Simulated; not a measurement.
# AlGaN2: one candidate structure, part 2 of 2

Aim: relax AlGaN2 from this start, ZnCu2Ni type (P4/mmm, No. 123), and see where it ends.

DFT PBE, scalar-relativistic, plane waves, PAW. The steps go on from the part before.

## 4. Relaxing cell and atoms

File input.yaml:

```yaml
crystal:
  lattice:
    - [3.8040635749, 0.0, 0.0]
    - [0.0, 3.8040635749, 0.0]
    - [0.0, 0.0, 2.653272184]
  atoms:
    - { symbol: Al, position: [0.5, 0.5, 0.0] }
    - { symbol: Ga, position: [0.0, 0.0, 0.0] }
    - { symbol: "N", position: [0.0, 0.5, 0.5] }
    - { symbol: "N", position: [0.5, 0.0, 0.5] }
basis:
  ecutwfc: 420
kpoints:
  mp_grid: { grid: [12, 12, 18] }
hamiltonian:
  xc: pbe
scf:
  occupations: { method: gaussian, width: 0.1 }
output:
  forces: true
  stress: true
  eigenvalues: true
relax:
  adjacent_minimum: "off"
  f_tol: 0.01
  max_steps: 80
  cell: { stress_tol: 0.05 }
```

Launch:

```sh
$ dft run input.yaml --threads 1 --pin off --max-ram 2560MiB --backend cpu --events-out ev --progress --plain --runs-dir out
```

The log of the run:

```text
Warning: RAYON_NUM_THREADS=1 ignored (pool sized by the plan → 1); use --threads N
Engine: dft, x86_64-unknown-linux-gnu
Pseudopotentials: kind: paw
Pseudopotential: Al, paw, valence charge 3, recommended cutoff 420 eV (normal), Al.paw
Pseudopotential: Ga, paw, valence charge 13, recommended cutoff 420 eV (normal), Ga.paw
Pseudopotential: N, paw, valence charge 5, recommended cutoff 420 eV (normal), N.paw
Functional definition: PBE
  parameter kappa = 0.804
  parameter beta = 0.06672455060314922
  exchange = pbe_x(kappa = kappa, mu = beta*pi^2/3)
  correlation = pbe_c(beta = beta)
Crystal: 4 atoms, lattice volume = 38.395 Å³
Basis set: ecut = 420 eV, 753 PW (Γ), exchange–correlation on 54×54×36 points (8 copies of the dense FFT grid, shifted against one another)
Bands: 17, of which v1, the nominal top of the filled ones, is band 13 counted from 1 (12 counted from 0)
Symmetry: 16 space group operations
Space group: P4/mmm (ITA 123), of the structure as read, at distance tolerance 3.4e-5 Å
k-points: 280 of 2592
Non-local potential: Al, projectors of the file, l = 0: 2, l = 1: 2, l = 2: 1
Non-local potential: Ga, projectors of the file, l = 0: 2, l = 1: 2, l = 2: 3, l = 3: 1
Non-local potential: N, projectors of the file, l = 0: 2, l = 1: 2, l = 2: 1
PAW form: soft (Blöchl's): semilocal exchange-correlation on the pseudo side does not see the compensation charge
PAW one-centre angular grid: Al, 110 points (default); XC on 64 Gauss nodes
PAW one-centre angular grid: Ga, 590 points (default); XC on 64 Gauss nodes
PAW one-centre angular grid: N, 110 points (default); XC on 64 Gauss nodes
Initial density: superposition of atomic densities (neutral atoms: chi_scale 0, normalization atom), corrected by the library's trained network
Initial wavefunctions: pseudopotential atomic-orbital guess
Functional: x = pbe(κ = 0.804, μ = 0.2195149727645171), c = pbe(β = 0.06672455060314922)
SCF iter   1: F=—  HF=-5085.442604 eV  |F-HF|=—  |Δ(HF+E_count)|=         —  Δρ=6.75e-3  dr2=1.17e-2  ethr=1.77e-3  ⟨swp⟩=5.0  Hψ=22251  notcnv=0
preconditioner: auto → Kerker (q_TF=auto, 2.557 Å⁻¹)  [metal: Δε(μ)=0.003 eV  Ē_g=14.090 eV  σ=0.100 eV  W_gap=0.02  n_scr=10 (ndim 8)  ℏωp=30.6 eV  f_vac=0.000  D(μ)=1.71/eV (n_scr^D=10)]
SCF iter   2: F=—  HF=-5085.440774 eV  |F-HF|=—  |Δ(HF+E_count)|=   1.83e-3  Δρ=3.90e-3  dr2=4.08e-3  ethr=4.50e-5  ⟨swp⟩=1.0  Hψ=7008  notcnv=0
SCF iter   3: F=—  HF=-5085.439886 eV  |F-HF|=—  |Δ(HF+E_count)|=   8.89e-4  Δρ=6.26e-4  dr2=2.49e-4  ethr=1.57e-5  ⟨swp⟩=2.3  Hψ=8203  notcnv=0
SCF iter   4: F=—  HF=-5085.439786 eV  |F-HF|=—  |Δ(HF+E_count)|=   9.93e-5  Δρ=2.92e-4  dr2=4.91e-5  ethr=9.60e-7  ⟨swp⟩=2.0  Hψ=7316  notcnv=0
SCF iter   5: F=—  HF=-5085.439685 eV  |F-HF|=—  |Δ(HF+E_count)|=   1.01e-4  Δρ=6.84e-5  dr2=4.48e-6  ethr=1.89e-7  ⟨swp⟩=2.3  Hψ=8134  notcnv=0
SCF iter   6: F=—  HF=-5085.439684 eV  |F-HF|=—  |Δ(HF+E_count)|=   1.55e-6  Δρ=1.68e-5  dr2=2.03e-7  ethr=1.72e-8  ⟨swp⟩=2.5  Hψ=8326  notcnv=0
SCF iter   7: F=-5085.439684 eV  HF=-5085.439684 eV  |F-HF|=3.06e-9  |Δ(HF+E_count)|=   6.98e-8  Δρ=3.72e-6  dr2=6.87e-9  ethr=3.85e-10  ⟨swp⟩=4.3  Hψ=16275  notcnv=0
the search or the solves at the SCF's close seem to have found levels that the self-consistency loop had missed (the run counts 1). By its estimate they hold under 1e-12 electrons; where the run keeps them, the occupations were computed again with them
SCF 1 converged in 7 iterations: F = -5085.439684 eV  dr2 = 6.87e-9
relax step   1: F+E_penalty+E_count = -5085.43968366 eV  Δ(F+E_penalty+E_count) = +0.000e0 eV  max|allowed force component| = 3.116e-29 eV/Å  Δτ_max = 0.0000 Å  P = -0.466 GPa  Ω = 38.395 Å³  (7 SCF iters, dr2 threshold 1.00e-7 eV, accepted)
Crystal: 4 atoms, lattice volume = 38.315 Å³
Basis set: ecut = 420 eV, 745 PW (Γ), exchange–correlation on 54×54×36 points (8 copies of the dense FFT grid, shifted against one another)
Initial density: handed on by an earlier stage of this run
Initial wavefunctions: those handed on with the density
iter 1 solved again at ethr=1.10e-5 eV; its pass at ethr=3.10e-3 eV (dr2=2.86e-3 eV) is discarded
SCF iter   1: F=—  HF=-5085.451863 eV  |F-HF|=—  |Δ(HF+E_count)|=         —  Δρ=3.87e-3  dr2=2.91e-3  ethr=1.10e-5  ⟨swp⟩=1.2  Hψ=27677  notcnv=0
preconditioner: auto → Kerker (q_TF=auto, 2.558 Å⁻¹)  [metal: Δε(μ)=0.014 eV  Ē_g=14.065 eV  σ=0.100 eV  W_gap=0.08  n_scr=10 (ndim 8)  ℏωp=30.6 eV  f_vac=0.000  D(μ)=1.68/eV (n_scr^D=10)]
SCF iter   2: F=—  HF=-5085.451270 eV  |F-HF|=—  |Δ(HF+E_count)|=   5.94e-4  Δρ=1.98e-3  dr2=9.80e-4  ethr=1.10e-5  ⟨swp⟩=1.0  Hψ=4760  notcnv=0
SCF iter   3: F=—  HF=-5085.450949 eV  |F-HF|=—  |Δ(HF+E_count)|=   3.20e-4  Δρ=3.22e-4  dr2=3.14e-5  ethr=3.77e-6  ⟨swp⟩=2.4  Hψ=8095  notcnv=0
SCF iter   4: F=—  HF=-5085.450831 eV  |F-HF|=—  |Δ(HF+E_count)|=   1.18e-4  Δρ=1.09e-4  dr2=2.47e-6  ethr=1.21e-7  ⟨swp⟩=2.0  Hψ=7732  notcnv=0
iter 5 did not close the SCF: its close was put off for the readings that it lacked (scf_convergence_deferred on its scf_iter line)
SCF iter   5: F=-5085.450827 eV  HF=-5085.450827 eV  |F-HF|=1.57e-7  |Δ(HF+E_count)|=   3.88e-6  Δρ=3.58e-5  dr2=1.23e-7  ethr=9.50e-9  ⟨swp⟩=2.1  Hψ=8141  notcnv=0
SCF iter   6: F=-5085.450827 eV  HF=-5085.450827 eV  |F-HF|=9.95e-9  |Δ(HF+E_count)|=   1.66e-7  Δρ=1.09e-5  dr2=1.76e-8  ethr=4.74e-10  ⟨swp⟩=2.0  Hψ=17256  notcnv=0
SCF 2 converged in 6 iterations: F = -5085.450827 eV  dr2 = 1.76e-8
relax step   2: F+E_penalty+E_count = -5085.45082736 eV  Δ(F+E_penalty+E_count) = -1.114e-2 eV  max|allowed force component| = 5.719e-30 eV/Å  Δτ_max = 0.0000 Å  P = -0.191 GPa  Ω = 38.315 Å³  energy of the carried Pulay correction = +2.316e-4 eV  (6 SCF iters, dr2 threshold 4.00e-7 eV, accepted)
Crystal: 4 atoms, lattice volume = 38.302 Å³
iter 1 solved again at ethr=4.12e-7 eV; its pass at ethr=3.10e-3 eV (dr2=1.07e-4 eV) is discarded
SCF iter   1: F=—  HF=-5085.451621 eV  |F-HF|=—  |Δ(HF+E_count)|=         —  Δρ=6.53e-4  dr2=9.47e-5  ethr=4.12e-7  ⟨swp⟩=2.0  Hψ=26849  notcnv=0
preconditioner: auto → Kerker (q_TF=auto, 2.558 Å⁻¹)  [metal: Δε(μ)=0.006 eV  Ē_g=14.067 eV  σ=0.100 eV  W_gap=0.04  n_scr=10 (ndim 8)  ℏωp=30.6 eV  f_vac=0.000  D(μ)=1.68/eV (n_scr^D=10)]
SCF iter   2: F=—  HF=-5085.451497 eV  |F-HF|=—  |Δ(HF+E_count)|=   1.23e-4  Δρ=3.34e-4  dr2=3.10e-5  ethr=3.64e-7  ⟨swp⟩=1.0  Hψ=4760  notcnv=0
SCF iter   3: F=—  HF=-5085.451488 eV  |F-HF|=—  |Δ(HF+E_count)|=   9.12e-6  Δρ=5.33e-5  dr2=9.56e-7  ethr=1.19e-7  ⟨swp⟩=2.3  Hψ=7609  notcnv=0
iter 4 did not close the SCF: its close was put off for the readings that it lacked (scf_convergence_deferred on its scf_iter line)
SCF iter   4: F=-5085.451488 eV  HF=-5085.451488 eV  |F-HF|=9.90e-9  |Δ(HF+E_count)|=   2.74e-7  Δρ=8.39e-6  dr2=1.06e-8  ethr=3.68e-9  ⟨swp⟩=2.6  Hψ=8054  notcnv=0
iter 5 did not close the SCF: its close was put off for the readings that it lacked (scf_convergence_deferred on its scf_iter line)
SCF iter   5: F=-5085.451488 eV  HF=-5085.451488 eV  |F-HF|=1.44e-8  |Δ(HF+E_count)|=   4.32e-9  Δρ=4.32e-6  dr2=3.80e-9  ethr=4.09e-11  ⟨swp⟩=2.0  Hψ=8252  notcnv=0
SCF iter   6: F=-5085.451488 eV  HF=-5085.451488 eV  |F-HF|=8.09e-11  |Δ(HF+E_count)|=   5.30e-9  Δρ=1.39e-6  dr2=3.16e-10  ethr=1.46e-11  ⟨swp⟩=1.5  Hψ=14034  notcnv=0
SCF 3 converged in 6 iterations: F = -5085.451488 eV  dr2 = 3.16e-10
relax step   3: F+E_penalty+E_count = -5085.45148803 eV  Δ(F+E_penalty+E_count) = -6.607e-4 eV  max|allowed force component| = 9.368e-31 eV/Å  Δτ_max = 0.0000 Å  P = -0.144 GPa  Ω = 38.302 Å³  energy of the carried Pulay correction = +2.771e-4 eV  (6 SCF iters, dr2 threshold 4.00e-7 eV, accepted)
[... 12 lines left out ...]
relax step   4: F+E_penalty+E_count = -5085.45162419 eV  Δ(F+E_penalty+E_count) = -1.362e-4 eV  max|allowed force component| = 1.479e-30 eV/Å  Δτ_max = 0.0000 Å  P = +0.030 GPa  Ω = 38.264 Å³  energy of the carried Pulay correction = +3.967e-4 eV  (6 SCF iters, dr2 threshold 9.03e-8 eV, accepted)
[... 13 lines left out ...]
relax step   5: F+E_penalty+E_count = -5085.45160506 eV  Δ(F+E_penalty+E_count) = +1.913e-5 eV  max|allowed force component| = 1.393e-30 eV/Å  Δτ_max = 0.0000 Å  P = -0.000 GPa  Ω = 38.270 Å³  energy of the carried Pulay correction = +3.762e-4 eV  (6 SCF iters, dr2 threshold 1.32e-8 eV, accepted)
[... 9 lines left out ...]
relax step   6: F+E_penalty+E_count = -5085.45141641 eV  Δ(F+E_penalty+E_count) = +1.887e-4 eV  max|allowed force component| = 8.320e-31 eV/Å  Δτ_max = 0.0000 Å  P = -0.008 GPa  Ω = 38.270 Å³  stress off target by 6.75e-2 GPa  SCF on the basis re-selected at this cell (its energy is not comparable with the rows above)  (6 SCF iters)
[... 14 lines left out ...]
relax step   7: F+E_penalty+E_count = -5085.45142440 eV  Δ(F+E_penalty+E_count) = -7.985e-6 eV  max|allowed force component| = 2.539e-30 eV/Å  Δτ_max = 0.0000 Å  P = +0.000 GPa  Ω = 38.269 Å³  energy of the carried Pulay correction = +5.411e-6 eV  (6 SCF iters, dr2 threshold 1.14e-8 eV, accepted)
iter 1 solved again at ethr=1.45e-9 eV; its pass at ethr=3.10e-3 eV (dr2=3.77e-7 eV) is discarded
SCF iter   1: F=—  HF=-5085.451514 eV  |F-HF|=—  |Δ(HF+E_count)|=         —  Δρ=4.05e-6  dr2=6.40e-9  ethr=1.45e-9  ⟨swp⟩=3.7  Hψ=37033  notcnv=0
SCF iter   2: F=—  HF=-5085.451410 eV  |F-HF|=—  |Δ(HF+E_count)|=   1.04e-4  Δρ=1.76e-6  dr2=8.09e-10  ethr=2.46e-11  ⟨swp⟩=2.1  Hψ=8468  notcnv=0
SCF iter   3: F=—  HF=-5085.451410 eV  |F-HF|=—  |Δ(HF+E_count)|=  4.09e-11  Δρ=1.20e-6  dr2=3.97e-10  ethr=3.11e-12  ⟨swp⟩=1.0  Hψ=4760  notcnv=0
SCF iter   4: F=—  HF=-5085.451410 eV  |F-HF|=—  |Δ(HF+E_count)|=  3.46e-11  Δρ=3.39e-7  dr2=4.74e-11  ethr=1.53e-12  ⟨swp⟩=1.8  Hψ=5799  notcnv=0
iter 5 did not close the SCF: its close was put off for the readings that it lacked (scf_convergence_deferred on its scf_iter line)
SCF iter   5: F=-5085.451410 eV  HF=-5085.451410 eV  |F-HF|=2.00e-11  |Δ(HF+E_count)|=  1.82e-12  Δρ=2.46e-7  dr2=2.66e-11  ethr=1.00e-12  ⟨swp⟩=1.0  Hψ=4760  notcnv=0
iter 6 did not close the SCF: its close was put off for the readings that it lacked (scf_convergence_deferred on its scf_iter line)
SCF iter   6: F=-5085.451410 eV  HF=-5085.451410 eV  |F-HF|=1.18e-11  |Δ(HF+E_count)|=  1.82e-12  Δρ=2.03e-7  dr2=1.77e-11  ethr=1.00e-12  ⟨swp⟩=1.0  Hψ=4760  notcnv=0
iter 7 did not close the SCF: its close was put off for the readings that it lacked (scf_convergence_deferred on its scf_iter line)
SCF iter   7: F=-5085.451410 eV  HF=-5085.451410 eV  |F-HF|=5.46e-12  |Δ(HF+E_count)|=  1.82e-12  Δρ=1.31e-7  dr2=7.28e-12  ethr=1.00e-12  ⟨swp⟩=1.0  Hψ=4760  notcnv=0
iter 8 did not close the SCF: its close was put off for the readings that it lacked (scf_convergence_deferred on its scf_iter line)
SCF iter   8: F=-5085.451410 eV  HF=-5085.451410 eV  |F-HF|=9.09e-13  |Δ(HF+E_count)|=  9.09e-13  Δρ=3.85e-8  dr2=6.46e-13  ethr=1.00e-12  ⟨swp⟩=1.0  Hψ=4760  notcnv=0
SCF iter   9: F=-5085.451410 eV  HF=-5085.451410 eV  |F-HF|=1.82e-12  |Δ(HF+E_count)|=  2.73e-12  Δρ=3.36e-8  dr2=4.74e-13  ethr=1.00e-12  ⟨swp⟩=2.0  Hψ=13316  notcnv=0
SCF 8 converged in 9 iterations: F = -5085.451410 eV  dr2 = 4.74e-13
relax step   8: F+E_penalty+E_count = -5085.45140962 eV  Δ(F+E_penalty+E_count) = +1.478e-5 eV  max|allowed force component| = 6.015e-30 eV/Å  Δτ_max = 0.0000 Å  P = +0.000 GPa  Ω = 38.269 Å³  stress off target by 8.51e-4 GPa  SCF on the basis re-selected at this cell (its energy is not comparable with the rows above)  (9 SCF iters)
basis re-selected at this cell: Δ(F+E_penalty+E_count) = +1.478e-5 eV, ΔP = -0.000 GPa vs the last step (what re-selecting the basis moved, of the pressure what is left beyond the Pulay correction that the steps carried, after the strain that the cell walked since its last selection, with what the two solves' SCF thresholds leave and, on support functions, any second-order correction that the steps lacked; it is no measure of the basis error at this ecutwfc). This SCF's stress stands 8.51e-4 GPa from its target on what of the cell is left free (relax.cell.stress_tol is 5.00e-2 GPa) and its largest allowed force component is 6.02e-30 eV/Å (relax.f_tol is 1.00e-2 eV/Å): within both
SCF converged after 9 iterations
Free energy (F): -5085.451410 eV
Harris-Foulkes:  -5085.451410 eV  (|F-HF|=1.82e-12)
Internal energy: -5085.442997 eV  (E = F + TS)
E sigma→0 (E₀):  -5085.447203 eV
Entropy (-TS):   -0.008413 eV (-2.103 meV/atom)
Fermi energy:    12.291539 eV
--- Per-component energies (eV) ---
  E_band       = 61.696022
  E_kinetic    = 399.142588
  E_local      = -2165.319678  (includes V_loc(G=0)·N_el)
  E_nonlocal   = 529.388928
  E_hartree    = 998.513200
  E_xc         = -229.295431
  E_vxc        = -240.530369  (∫ρ·V_xc dr)
  E_paw        = -2712.839138  (= ΣΔE_a)
  E_vpaw       = -458.011986  (= ΣTr[D̂ρ^β])
  E_aug_tail   = 0.000123  (compensation charges beyond the density's cutoff)
  E_ewald      = -1905.033589
  E_smearing   = -0.008413  (= −TS)
  E_closure    = 0.000000  (closes the sum)
  Σ components = -5085.451410   (vs F -5085.451410, Δ=0.00e0)
--- Forces (eV/Å), atoms counted from 1 ---
  atom   1  Al     0.00000000    -0.00000000     0.00000000
  atom   2  Ga     0.00000000    -0.00000000     0.00000000
  atom   3  N      0.00000000     0.00000000     0.00000000
  atom   4  N     -0.00000000    -0.00000000     0.00000000
  max |Σ_I F_I| component: 1.97e-30 eV/Å
--- Stress (GPa, compression-positive) ---
       -0.000227      -0.000000      -0.000000
       -0.000000      -0.000227      -0.000000
       -0.000000      -0.000000       0.000851
  P = ⅓ Tr σ = 0.0001 GPa (0.001 kbar)
--- Band table (eV; the first three rows and the last of 280) ---
  k-point 0: bands = ["-5.3255", "-3.4154", "-3.1465", "-2.9077", "-2.7395", "-2.7395", "-0.1696", "5.6428", "5.6428", "9.9897", "10.8199", "10.9418", "10.9418", "12.0685", "12.7645", "20.2909", "20.4595"]
  k-point 1: bands = ["-5.2764", "-3.4009", "-3.1335", "-2.9067", "-2.7495", "-2.7495", "-0.1558", "5.7002", "5.7002", "9.6884", "10.6332", "10.9729", "10.9729", "12.4542", "12.6021", "20.4061", "20.5169"]
  k-point 2: bands = ["-5.1302", "-3.3591", "-3.0962", "-2.9038", "-2.7778", "-2.7778", "-0.1144", "5.8701", "5.8701", "8.7765", "10.6711", "11.0645", "11.0645", "12.1576", "13.0616", "19.9874", "19.9874"]
  k-point 279: bands = ["-3.4736", "-3.4736", "-2.9205", "-2.8096", "-2.6596", "-0.2253", "-0.2253", "5.5698", "5.6152", "5.6152", "5.6511", "9.2276", "11.4111", "12.8167", "12.8278", "21.1102", "21.1102"]
--- Relaxed structure (6 steps of the walk, 6 accepted, 2 SCFs on fresh bases) ---
  F+E_penalty+E_count = -5085.45140962 eV   max|allowed force component| = 6.015e-30 eV/Å   (the final SCF, on the basis selected at the relaxed cell)
  cell:  # Å, volume = 38.2687 Å³
    - [3.7748259250942313, 7.872339540898523e-34, -3.3932413258330174e-34]
    - [5.700659667547206e-34, 3.7748259250942313, -7.0579595883917786e-34]
    - [-2.840078401243e-34, -4.9228114838139314e-34, 2.6856525471004367]
  atoms:
    - { symbol: Al, position: [0.49999999999999994, 0.49999999999999994, -2.936329989302907e-35] }
    - { symbol: Ga, position: [1.255411775165157e-35, 7.673321351362916e-35, 2.8054129342179965e-35] }
    - { symbol: N, position: [-1.4082945592244682e-35, 0.49999999999999994, 0.5] }
    - { symbol: N, position: [0.49999999999999994, 1.0205427977493304e-34, 0.5] }
```

It took 27 s on 1 thread of AMD EPYC 9R45 (Zen 5), shared host; peak memory 0.49 GiB.

Step by step:

```csv
step,energy from step 1 (eV/cell),largest force component (eV/Å),pressure (GPa),volume (Å³)
1,0.0000,0.0000,-0.47,38.40
2,-0.0111,0.0000,-0.19,38.31
3,-0.0118,0.0000,-0.14,38.30
4,-0.0119,0.0000,0.03,38.26
5,-0.0119,0.0000,0.00,38.27
6,-0.0117,0.0000,-0.01,38.27
7,-0.0117,0.0000,0.00,38.27
8,-0.0117,0.0000,0.00,38.27
```

Step 1 is the start. Steps 6, 8 each repeat the geometry before them on a plane-wave basis chosen anew, so the energy can jump there without any move.

|  | before | after | change |
| --- | --- | --- | --- |
| a (Å) | 3.804 | 3.775 | -0.8 % |
| b (Å) | 3.804 | 3.775 | -0.8 % |
| c (Å) | 2.653 | 2.686 | +1.2 % |
| volume (Å³/atom) | 9.60 | 9.57 | -0.3 % |
| shortest distance (Å) | 2.319 | 2.316 | -0.1 % |
| space group (0.01 Å) | P4/mmm | P4/mmm | same |

The run keeps the 16 symmetry operations of the start, so it could not have lowered the symmetry.

## 5. Results

The summary covers parts 1 to 2. Changes of volume or cell count from the first structure of part 1.

Formation energies count from the elements, computed with the same settings in runs not shown here.

```
                          quantity                                                                      value
                              cell  a = 3.775 Å, b = 3.775 Å, c = 2.686 Å, α = 90.00°, β = 90.00°, γ = 90.00°
                       space group                                                           P4/mmm (No. 123)
                            volume                                                               9.57 Å³/atom
                   gap on the mesh                                                               none (metal)
formation energy from the elements                                                             +0.776 eV/atom
```

The space group stayed P4/mmm, and from the first guess the volume went from 10.78 to 9.57 Å³/atom. The formation energy of +0.78 eV/atom is positive, so the elements lie lower than this structure; another structure of the compound can lie lower. The final runs have no spin polarisation, so no magnetic state was tried and one may lie lower.
